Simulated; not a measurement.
# BGeH5OSi: atomisation energy

How much energy holds BGeH5OSi together? The task is an atomisation energy, for BGeH5OSi. SMILES: [GeH3][B]1O[SiH2]1.

Program: an electronic-structure code, driven from Python. Level of theory: PBE0/cc-pVDZ. These are calculated values, not measurements.

### Step 1. The system

Bond lengths: Ge1–B2 1.982 Å, B2–O3 1.476 Å, B2–Si4 2.007 Å, O3–Si4 1.770 Å, Ge1–H5 1.519 Å, Ge1–H6 1.598 Å, Ge1–H7 1.573 Å, Si4–H8 1.475 Å, Si4–H9 1.431 Å. Angles (14 of 16 angles, heavy atoms first): Ge1–B2–O3 149.1°, Ge1–B2–Si4 138.7°, O3–B2–Si4 58.7°, B2–O3–Si4 75.8°, B2–Si4–O3 45.5°, B2–Ge1–H5 113.1°, B2–Ge1–H6 110.0°, B2–Ge1–H7 109.8°, B2–Si4–H8 117.0°, B2–Si4–H9 118.9°, O3–Si4–H8 107.1°, O3–Si4–H9 109.5°, H5–Ge1–H6 109.9°, H5–Ge1–H7 108.1°.

The script reads bgeh5osi.xyz:

```xyz
9

Ge    0.01680    1.28320   -1.18470
B    -0.28970   -0.44660   -0.26680
O    -1.18820   -1.33180    0.49990
Si    0.35230   -1.42150    1.36630
H     1.44030    1.44560   -1.68960
H    -0.35580    2.49310   -0.20940
H    -0.95520    1.41260   -2.41420
H     0.15970   -0.74970    2.66510
H     0.90830   -2.73120    1.21640
```

### Step 2. The script

Contents of tae_bgeh5osi.py:

```python
'''Atomisation energy of BGeH5OSi at the given geometry.'''

from collections import Counter

import dft as az


def total_energy(molecule, charge=0, unpaired=0):
    calc = (
        molecule.calculation()
        .basis(gaussian='cc-pVDZ')  # atom-centred Gaussian functions
        .functional('PBE0')
    )
    if charge:
        calc = calc.charge(charge)
    if unpaired:
        calc = calc.spin('collinear', total=unpaired)
    report = calc.run(threads=1).report
    if report['published_state_doubts']:
        print('  doubts:', report['published_state_doubts'])
    return report['free_energy_ev']


def main() -> None:
    mol = az.Crystal.molecule_from_extxyz('bgeh5osi.xyz')

    # unpaired electrons of the ground-state atoms
    unpaired = {'Ge': 2, 'B': 1, 'O': 2, 'Si': 2, 'H': 1}
    counts = Counter(site.symbol for site in mol.cartesian_sites)
    atom_energy = {s: total_energy(az.Crystal.molecule().atom(s, (0, 0, 0)), 0, unpaired[s]) for s in counts}
    whole = total_energy(mol, 0, 0)
    for s, e in atom_energy.items():
        print(f'{s:2s} x{counts[s]}  {e:14.5f} eV')
    print(f'BGeH5OSi: {whole:.5f} eV')
    split = sum(counts[s] * e for s, e in atom_energy.items()) - whole
    print(f'atomisation energy (no zero-point term): {23.060548 * split:.1f} kcal/mol, {split / sum(counts.values()):.3f} eV an atom')


if __name__ == '__main__':
    main()
```

### Step 3. The input behind the calls

The package turns the script's settings into the engine's input (first run):

```yaml
crystal:
  periodic: [false, false, false]
  atoms:
    - { symbol: Ge, position_ang: [0.0, 0.0, 0.0] }
basis:
  gaussian:
    orbitals: cc-pVDZ
hamiltonian:
  xc: pbe0
magnetization:
  spin_polarized: true
  initial_magnetization: 2.0
```

### Step 4. Running it

On the command line:

```bash
$ python tae_bgeh5osi.py
```

The program printed:

```text
Ge x1    -56507.91561 eV
B  x1      -669.83334 eV
O  x1     -2040.66463 eV
Si x1     -7870.82154 eV
H  x5       -13.61358 eV
BGeH5OSi: -67185.20618 eV
atomisation energy (no zero-point term): 643.5 kcal/mol, 3.100 eV an atom
```

It took 6.5 s on 1 thread of Arm Neoverse V1, shared host; peak memory 0.26 GiB.

### Step 5. Inputs of later runs

The engine's inputs for some of the other runs:

Run 2, against run 1:

```diff
@@ -4 +4 @@
-    - { symbol: Ge, position_ang: [0.0, 0.0, 0.0] }
+    - { symbol: B, position_ang: [0.0, 0.0, 0.0] }
@@ -12 +12 @@
-  initial_magnetization: 2.0
+  initial_magnetization: 1.0
```

Run 3, against run 1:

```diff
@@ -4 +4 @@
-    - { symbol: Ge, position_ang: [0.0, 0.0, 0.0] }
+    - { symbol: O, position_ang: [0.0, 0.0, 0.0] }
```

Run 4, against run 1:

```diff
@@ -4 +4 @@
-    - { symbol: Ge, position_ang: [0.0, 0.0, 0.0] }
+    - { symbol: Si, position_ang: [0.0, 0.0, 0.0] }
```

### Step 6. The engine's runs

The 6 runs, in the order started:

```
run    system  unpaired or total moment  energy (eV)  <S²>  SCF cycles  CPU time (s)
  1        Ge                         2  -56507.9156  2.00          11          0.39
  2         B                         1    -669.8333  0.75          12          0.13
  3         O                         2   -2040.6646  2.00          11          0.13
  4        Si                         2   -7870.8215  2.00          11          0.21
  5         H                         1     -13.6136  0.75           6          0.05
  6  BGeH5OSi                   not set  -67185.2062  0.00          17             5
```

Totals carry meaning only in balanced differences at one level of theory.

### Step 7. Summary of results

```
                         quantity           value
atomisation energy, no zero point  643.5 kcal/mol
                    runs compared               6
```

What this shows: Zero-point motion and spin-orbit terms of the atoms are left out, and both would lower it. 643.5 kcal/mol from the electronic energies, without the zero-point term. The geometry is a force-field or estimated start, not a minimum of this method, and the basis set is short of its limit. All parts are taken at fixed geometry, without zero-point energy. For Al to Cl the sets with a tight d function, cc-pV(X+d)Z, are usual.
